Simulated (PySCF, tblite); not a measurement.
# C₄H₉B₂F₃Si: geometry, infrared bands and NMR shifts

Wanted: the infrared bands and NMR shifts of C₄H₉B₂F₃Si (`C=CCBB[SiH2]C(F)(F)F`), by calculation.

Programs: tblite 0.8.0 and PySCF 2.14.0, with density-fitted response routines of our own. Each step states its level of theory. These are calculated values for one molecule in the gas phase, unless marked as measured. Atoms are numbered from 0 throughout.

### 1 The starting structure

19 atoms, charge 0, multiplicity 1; geometry from: force field or distance geometry start.

Bonds of the start (Å): C0–C1 1.35, C1–C2 1.50, C2–B3 1.60, B3–B4 1.65, B4–Si5 1.94, Si5–C6 1.87, C6–F7 1.38, C6–F8 1.40, C6–F9 1.36, C0–H10 1.09, C0–H11 1.07, C1–H12 1.08, C2–H13 1.10, C2–H14 1.09, B3–H15 1.20, B4–H16 1.18, Si5–H17 1.47, Si5–H18 1.46.

### 2 Geometry optimisation with GFN2-xTB

The job: settings as JSON, then the geometry in Å.

```
{"job": {"kind": "relax", "xc": "GFN2-xTB", "basis": "xTB"}, "charge": 0, "multiplicity": 1}
C      3.797500     0.591500    -0.074100
C      2.626900     0.199700    -0.631800
C      1.797900    -0.854200     0.036900
B      0.394400    -0.134600     0.314900
B     -0.930800    -0.499500    -0.597000
Si    -2.571600    -0.810100     0.393300
C     -3.272400     0.887400     0.768100
F     -4.563700     0.792700     1.245900
F     -2.530400     1.383400     1.843200
F     -3.120000     1.782500    -0.238400
H      4.146600     0.166900     0.865400
H      4.375100     1.348800    -0.566200
H      2.268700     0.626200    -1.555500
H      1.685500    -1.690400    -0.666700
H      2.252200    -1.146600     0.985900
H      0.324400     0.487400     1.344100
H     -1.031200    -0.039100    -1.679200
H     -2.172300    -1.472800     1.646300
H     -3.486600    -1.610100    -0.412200
```

Started as:

```sh
OMP_NUM_THREADS=1 python probes_run.py task.json out
```

The driver reads the jobs from task.json and runs them one after another.

The program printed:

```text
step      E/eV     max force
  0    -855.50118    2.746
  1    -855.75952    1.730
  2    -855.96643    1.627
  3    -856.08801    0.832
  4    -856.12803    0.385
  5    -856.15011    0.337
  6    -856.18702    0.534
  7    -856.21028    0.413
  8    -856.22744    0.263
  9    -856.23828    0.242
 10    -856.24914    0.353
 11    -856.25806    0.254
 12    -856.26382    0.171
 13    -856.26859    0.162
 14    -856.27444    0.256
 15    -856.28071    0.262
 16    -856.28600    0.168
 17    -856.29025    0.149
 18    -856.29476    0.197
 19    -856.30004    0.262
 20    -856.30466    0.188
 21    -856.30748    0.110
 22    -856.30929    0.101
 23    -856.31109    0.160
 24    -856.31321    0.170
 25    -856.31548    0.136
 26    -856.31794    0.132
 27    -856.32077    0.148
 28    -856.32379    0.146
 29    -856.32629    0.114
 30    -856.32802    0.095
 31    -856.32943    0.074
 32    -856.33107    0.114
 33    -856.33309    0.132
 34    -856.33539    0.135
 35    -856.33778    0.128
 36    -856.34014    0.111
 37    -856.34230    0.105
 38    -856.34415    0.105
 39    -856.34586    0.118
 40    -856.34770    0.113
 41    -856.34957    0.105
 42    -856.35104    0.090
 43    -856.35211    0.095
 44    -856.35321    0.090
 45    -856.35479    0.117
 46    -856.35679    0.130
 47    -856.35842    0.088
 48    -856.35927    0.061
 49    -856.35978    0.053
 50    -856.36032    0.065
 51    -856.36104    0.080
 52    -856.36182    0.070
 53    -856.36250    0.068
 54    -856.36306    0.057
 55    -856.36361    0.063
 56    -856.36410    0.082
 57    -856.36473    0.060
 58    -856.36551    0.064
 59    -856.36637    0.097
 60    -856.36740    0.108
 61    -856.36880    0.095
 62    -856.37000    0.078
 63    -856.37080    0.067
 64    -856.37134    0.054
 65    -856.37182    0.052
 66    -856.37241    0.073
 67    -856.37322    0.073
 68    -856.37419    0.088
 69    -856.37512    0.078
 70    -856.37593    0.079
 71    -856.37673    0.077
 72    -856.37776    0.082
 73    -856.37882    0.083
 74    -856.37958    0.067
 75    -856.37999    0.044
 76    -856.38031    0.037
 77    -856.38059    0.041
 78    -856.38086    0.033
 79    -856.38108    0.034
 80    -856.38129    0.034
 81    -856.38154    0.048
 82    -856.38180    0.046
 83    -856.38201    0.030
 84    -856.38220    0.033
 85    -856.38241    0.046
 86    -856.38274    0.059
 87    -856.38326    0.068
 88    -856.38389    0.060
 89    -856.38443    0.045
 90    -856.38475    0.039
 91    -856.38498    0.036
 92    -856.38527    0.040
 93    -856.38563    0.046
 94    -856.38598    0.049
 95    -856.38624    0.033
 96    -856.38643    0.027
 97    -856.38661    0.030
 98    -856.38681    0.032
 99    -856.38701    0.035
100    -856.38715    0.038
101    -856.38728    0.034
102    -856.38743    0.028
103    -856.38759    0.029
104    -856.38771    0.023
105    -856.38779    0.025
106    -856.38787    0.019
107    -856.38795    0.021
108    -856.38804    0.021
109    -856.38810    0.015
110    -856.38813    0.015
111    -856.38816    0.015
112    -856.38820    0.018
113    -856.38824    0.017
114    -856.38828    0.012
115    -856.38831    0.014
116    -856.38833    0.013
117    -856.38836    0.013
118    -856.38841    0.018
119    -856.38849    0.025
120    -856.38859    0.030
121    -856.38870    0.030
122    -856.38882    0.034
123    -856.38894    0.034
124    -856.38908    0.028
125    -856.38923    0.042
126    -856.38938    0.044
127    -856.38950    0.031
128    -856.38960    0.019
129    -856.38969    0.019
130    -856.38977    0.020
131    -856.38982    0.018
132    -856.38986    0.016
133    -856.38990    0.015
134    -856.38994    0.014
135    -856.38997    0.013
136    -856.39000    0.014
137    -856.39003    0.014
138    -856.39007    0.012
139    -856.39009    0.011
140    -856.39011    0.008
```

Along the way: (not every step is listed)

```tsv
step	energy from step 0 (eV)	largest force (eV/Å)
0	0.0000	2.7457
1	-0.2583	1.7300
2	-0.4652	1.6270
3	-0.5868	0.8316
4	-0.6268	0.3851
5	-0.6489	0.3368
6	-0.6858	0.5339
7	-0.7091	0.4128
8	-0.7263	0.2634
20	-0.8035	0.1881
32	-0.8299	0.1138
44	-0.8520	0.0904
56	-0.8629	0.0816
68	-0.8730	0.0881
80	-0.8801	0.0345
92	-0.8841	0.0403
104	-0.8865	0.0226
116	-0.8872	0.0131
128	-0.8884	0.0193
135	-0.8888	0.0127
136	-0.8888	0.0136
137	-0.8889	0.0136
138	-0.8889	0.0122
139	-0.8889	0.0110
140	-0.8889	0.0081
```

Close pairs (by a distance rule), those that changed most:

```tsv
bond	before (Å)	after (Å)	change (Å)
Si5–C6	1.874	1.961	+0.087
C6–F8	1.397	1.353	-0.044
B3–B4	1.650	1.608	-0.042
C6–F7	1.380	1.346	-0.034
C0–C1	1.355	1.321	-0.034
B3–H15	1.205	1.175	-0.030
B4–Si5	1.941	1.964	+0.022
Si5–H18	1.458	1.473	+0.015
```

The final coordinates are the input of the step that follows.

### 3 Vibrational analysis with GFN2-xTB

The job: settings as JSON, then the geometry in Å.

```
{"job": {"kind": "ir", "xc": "GFN2-xTB", "basis": "xTB"}, "charge": 0, "multiplicity": 1}
C      3.905971     0.405533    -0.161846
C      2.786410    -0.113986    -0.632711
C      1.717914    -0.744619     0.210346
B      0.509478     0.306997     0.273513
B     -0.837573     0.104489    -0.580829
Si    -2.411607    -0.805455     0.161555
C     -3.459063     0.642492     0.968596
F     -4.594336     0.229101     1.562985
F     -2.760761     1.305626     1.919112
F     -3.829749     1.578800     0.066456
H      4.136993     0.398619     0.890848
H      4.641362     0.854183    -0.807642
H      2.578911    -0.087919    -1.694788
H      1.434377    -1.699406    -0.235799
H      2.120530    -0.936914     1.205188
H      0.717145     1.226043     0.975624
H     -0.951745     0.482364    -1.687323
H     -2.293841    -1.719703     1.309899
H     -3.420222    -1.416993    -0.720318
```

The program printed:

```text
mode    cm-1     km/mol
  1     -11.9      0.53
  2       9.6      1.35
  3      26.8      0.62
  4      35.4      0.58
  5      75.7      1.27
  6      79.1      0.09
  7     141.1      0.83
  8     178.8      4.03
  9     189.1      0.17
 10     219.9      5.07
 11     317.0      4.35
 12     378.5     51.66
 13     413.5     18.36
 14     427.0     32.08
 15     453.7      0.73
 16     457.1      5.79
 17     575.6      0.40
 18     589.6     30.24
 19     619.6     69.01
 20     622.3     19.49
 21     647.9     12.79
 22     688.2     71.66
 23     708.2    196.99
 24     788.8      6.38
 25     816.8    249.94
 26     847.6     21.09
 27     885.9     21.66
 28     921.4     25.42
 29     942.1      0.60
 30     970.6      1.97
 31    1012.4    194.58
 32    1018.3     11.93
 33    1025.2    181.41
 34    1027.8     91.33
 35    1098.7     12.02
 36    1129.3    161.25
 37    1180.6     12.36
 38    1202.8     17.56
 39    1292.6      8.66
 40    1410.1      4.31
 41    1481.5      0.17
 42    1702.0     17.70
 43    2201.8    410.58
 44    2223.7    166.74
 45    2598.7     71.49
 46    2602.1     44.63
 47    2971.9     39.08
 48    2990.5     19.40
 49    3052.2     42.25
 50    3099.8     20.62
 51    3126.0     51.53
```

Which atoms move in the most intense modes:

```tsv
cm⁻¹	km/mol	atoms
708	197.0	H18 23 %, H17 20 %, Si5 18 %, B4 13 %
817	249.9	H17 48 %, H18 47 %
1012	194.6	C6 71 %, F8 16 %, F9 11 %
1025	181.4	C6 60 %, F7 14 %
1028	91.3	H12 28 %, H10 19 %
1129	161.2	C6 71 %, F7 11 %
2202	410.6	H18 56 %, H17 40 %
2224	166.7	H17 57 %, H18 41 %
```

### 4 Nuclear shieldings: PBE0/pcSseg-1

Settings changed since step 3:

```diff
@@ -1,2 +1,2 @@
-{"job": {"kind": "ir", "xc": "GFN2-xTB", "basis": "xTB"}, "charge": 0, "multiplicity": 1}
+{"job": {"kind": "nmr", "xc": "PBE0", "basis": "pcSseg-1"}, "charge": 0, "multiplicity": 1}
 C      3.905971     0.405533    -0.161846
```

Level: GIAO PBE0/pcSseg-1 NMR shielding, non-relativistic, gas phase.

The program printed:

```text
coarse grid: 16984 points
cycle   1  E = -795.5354228660  dE =  1.057e+00  |g| = 8.906e-01  |ddm| = 3.843e+00
cycle   2  E = -795.3937853579  dE =  1.416e-01  |g| = 1.329e+00  |ddm| = 1.211e+00
cycle   3  E = -795.6819795541  dE = -2.882e-01  |g| = 6.692e-02  |ddm| = 7.114e-01
cycle   4  E = -795.6828243019  dE = -8.447e-04  |g| = 3.424e-02  |ddm| = 9.135e-02
cycle   5  E = -795.6831038011  dE = -2.795e-04  |g| = 7.825e-03  |ddm| = 3.196e-02
cycle   6  E = -795.6831169220  dE = -1.312e-05  |g| = 3.525e-03  |ddm| = 9.128e-03
cycle   7  E = -795.6831202248  dE = -3.303e-06  |g| = 7.036e-04  |ddm| = 3.616e-03
final grid: 162336 points
cycle   8  E = -795.7578685972  dE = -5.579e-05  |g| = 8.531e-03  |ddm| = 2.926e-02
cycle   9  E = -795.7578607565  dE =  7.841e-06  |g| = 1.074e-02  |ddm| = 1.526e-02
cycle  10  E = -795.7578865030  dE = -2.575e-05  |g| = 1.359e-03  |ddm| = 8.115e-03
cycle  11  E = -795.7578869184  dE = -4.154e-07  |g| = 3.661e-04  |ddm| = 1.213e-03
cycle  12  E = -795.7578869482  dE = -2.973e-08  |g| = 1.462e-04  |ddm| = 3.642e-04
cycle  13  E = -795.7578869531  dE = -4.903e-09  |g| = 2.896e-05  |ddm| = 1.404e-04
cycle  14  E = -795.7578869532  dE = -1.710e-10  |g| = 8.931e-06  |ddm| = 3.187e-05
converged SCF energy = -795.7578869532

GIAO shielding tensors (ppm)
atom      isotropic    diamagn.    paramagn.     s11        s22        s33       span
  0 C       59.162     251.595    -192.433    -56.609     77.617    156.478    213.087
  1 C       50.984     257.164    -206.180    -68.515     60.018    161.448    229.963
  2 C      151.570     251.253     -99.684    112.938    140.611    201.161     88.223
  3 B        2.398     195.562    -193.163   -103.489      1.426    109.258    212.746
  4 B      -20.270     202.956    -223.226   -164.682    -39.621    143.493    308.175
  5 Si     428.639     879.954    -451.315    415.783    420.735    449.399     33.617
  6 C       44.907     255.229    -210.322     39.655     41.345     53.722     14.067
  7 F      224.363     467.561    -243.199    130.007    220.737    322.345    192.338
  8 F      226.737     478.394    -251.658    122.687    235.848    321.675    198.988
  9 F      224.382     475.066    -250.683    122.898    231.243    319.006    196.107
 10 H       25.966      30.422      -4.456     22.626     25.713     29.558      6.932
 11 H       26.110      27.344      -1.235     23.116     25.434     29.779      6.663
 12 H       26.046      31.552      -5.506     24.010     25.586     28.541      4.531
 13 H       28.747      32.644      -3.898     26.452     27.347     32.440      5.989
 14 H       29.106      32.787      -3.681     26.019     28.059     33.240      7.221
 15 H       22.718      32.185      -9.467     12.816     25.873     29.465     16.649
 16 H       19.332      31.396     -12.064      3.942     25.142     28.912     24.970
 17 H       27.212      28.728      -1.516     24.928     25.791     30.918      5.990
 18 H       27.237      27.832      -0.594     24.358     25.588     31.767      7.409
```

Wall time 1.8 min (1 thread of Arm Neoverse N1, shared host); peak memory 1 GiB.

The references, computed at this level on geometries of the same kind, shield at (ppm): 1H TMS 31.72, 13C TMS 186.9, 29Si TMS 349.2, 19F CFCl3 170.9, 11B BF3·OEt2 100.1. Their shielding less the atom's gives the shift. The references are single molecules in the gas phase, so shifts against H2O, NH3, PH3, H3PO4 or CFCl3 are not on the usual liquid scales and can be off by tens of ppm. Atoms listed in one row are averaged.

```tsv
atoms	environment	σ (ppm)	δ (ppm)	δ scaled to CDCl3
C6	CF3 carbon	44.9	142.0	136.7
C1	alkene CH	51.0	135.9	130.8
C0	terminal =CH2 carbon	59.2	127.8	122.8
C2	allylic sp3 CH2 bonded to B	151.6	35.4	32.6
H16	hydrogen on a boron bonded to B, Si	19.33	12.39	–
H15	hydrogen on a boron bonded to C, B	22.72	9.00	–
H10	hydrogen on a terminal =CH2 carbon	25.97	5.75	5.53
H12	hydrogen on an alkene CH	26.05	5.67	5.45
H11	hydrogen on a terminal =CH2 carbon	26.11	5.61	5.39
H17, H18	hydrogen on a silicon bonded to C, B	27.22	4.49	–
H13, H14	hydrogen on an allylic sp3 CH2 bonded to B	28.93	2.79	2.74
B4	boron bonded to B, Si, H	-20.3	120.3	–
B3	boron bonded to C, B, H	2.4	97.7	–
Si5	silicon bonded to C, B, 2 H	428.6	-79.5	–
F7, F8, F9	fluorine of a CF3 group	225.2	-54.2	–
```

The scaled column applies a straight-line fit of computed shieldings to shifts measured in CDCl3, and one for carbons that bear F (root-mean-square error 0.16 ppm for H, 1.9 ppm for C).

Charges from the same density, by scheme (e):

```tsv
atoms	Mulliken	IAO	Hirshfeld	ESP fit
C0	-0.14	-0.32	-0.10	-0.51
C1	-0.28	-0.11	-0.03	-0.06
C2	-0.35	-0.38	-0.13	-0.22
B3	0.16	0.06	0.10	0.10
B4	-0.32	-0.22	0.03	0.14
Si5	0.47	0.59	0.26	0.21
C6	0.52	0.58	0.17	0.28
F7, F8, F9	-0.27	-0.29	-0.11	-0.15
```

Mayer bond orders: C0–C1 1.97, C1–C2 1.02, C2–B3 0.94, B3–B4 1.08, B4–Si5 0.92, Si5–C6 0.80, C6–F7 0.98, C6–F8 0.96, C6–F9 0.95.

The fields below are evaluated on a grid from the run's orbitals.

Frontier orbitals at PBE0/pcSseg-1, with the share of their density that lies nearest to each atom:

```tsv
orbital	energy (eV)	lies on
HOMO	-7.58	C0 35 %; C1 27 %; B3 8 %
LUMO	-2.83	B4 52 %; H16 12 %; Si5 9 %
```

ELF in a plane through or near 6 of the atoms.

Ten even steps from ' ' (0.00) to '@' (1.00):
```
                                                        
                                                        
                                                        
                        ....        ..::::              
                      ++@@@@++    ::==##**..            
            ....      @@@@@@@@    ==##%%##..            
          ::++++::    @@@@@@@@..  ==####**  ..==..      
        ::++****==..  ##@@@@##..    ::++----==**--      
      ::**##::--##--  ==--::**++..  ::==@@++##%%==      
      ::####::--%%++==**  ::@@##++==**@@====++##--      
      ..==****%%==++####**%%@@++@@--  ####....--..      
        ..--**##::**++====##**==@@..++..--              
          --==++++==::::..::..++@@..::==%%::            
          ..::::--    ::      --##==**@@@@@@==          
                                ::==@@@@@@@@##          
                                  ::%%@@@@@@==          
                                    ==@@@@**            
                                      ::::              
                                                        
                                                        
```
The map spans 14.7 Å across and 9.1 Å up, centred on the molecule. Atoms in the plane (x, y in Å): C0 (-3.9, 0.4), C1 (-2.9, -0.3), B3 (-0.5, 0.4), C6 (3.5, 0.7), H15 (-0.6, 1.5), H18 (3.3, -1.9).

log10 of the density (e/Å³) in the same plane.

Ten even steps from '0' (-4.0) to '9' (1.7):
```
0000000000000000000000000000
0000000000000000000000000000
0000000000011110012321000000
0000011110122221134443100000
0000122221234432245654210000
0001233332345543356864331000
0012355543457654357875553100
0013466654457664446776664200
0023567765567765445797765200
0024578776667866556776764200
0013466797666666666665553100
0012455677665666678654432000
0002344566555555667664321000
0001233455444445566765320000
0000022333333233455664320000
0000001222222122344554310000
0000000011111011233443210000
0000000000000000122222100000
0000000000000000001110000000
0000000000000000000000000000
```
The map spans 14.7 Å across and 9.1 Å up, centred on the molecule. Atoms in the plane (x, y in Å): C0 (-3.9, 0.4), C1 (-2.9, -0.3), B3 (-0.5, 0.4), C6 (3.5, 0.7), H15 (-0.6, 1.5), H18 (3.3, -1.9).

On the surface of density 0.002 e/bohr³ the electrostatic potential runs from -0.76 V near F7 to 1.86 V near B4.

### 5 Results

```
                                                                 quantity                                          value
                                strongest single infrared mode (GFN2-xTB)                          2202 cm⁻¹, 411 km/mol
                                             zero-point energy (GFN2-xTB)                                  76.4 kcal/mol
                                   13C shifts against TMS (PBE0/pcSseg-1)                  142.0, 135.9, 127.8, 35.4 ppm
   1H shifts against TMS (PBE0/pcSseg-1, means over atoms taken as alike)  12.39, 9.00, 5.75, 5.67, 5.61, 4.49, 2.79 ppm
                              11B shifts against BF3·OEt2 (PBE0/pcSseg-1)                                120.3, 97.7 ppm
                                  29Si shifts against TMS (PBE0/pcSseg-1)                                      -79.5 ppm
19F shifts against CFCl3 (PBE0/pcSseg-1, means over atoms taken as alike)                                      -54.2 ppm
                                    surface potential, least and greatest                             -0.76 V and 1.86 V
```

In words: The optimisation took 140 steps and gained 0.889 eV; among the close pairs (by a distance rule), Si5–C6 changed most, from 1.874 to 1.961 Å. The lowest mode is slightly imaginary (12i cm⁻¹), a soft motion within the noise of the Hessian, so the minimum is not strictly shown. The strongest single mode, at 2202 cm⁻¹, moves mainly H18 and H17. Unscaled tight-binding wavenumbers are off by several per cent, some by more. Its intensities can rank the bands wrongly. At PBE0/pcSseg-1: The widest tensor belongs to B4: span 308 ppm, with a paramagnetic part of -223 ppm. At PBE0/pcSseg-1, counted by nearest atom on the grid, the HOMO lies on C0 35 %; C1 27 %, the LUMO on B4 52 %; H16 12 %.
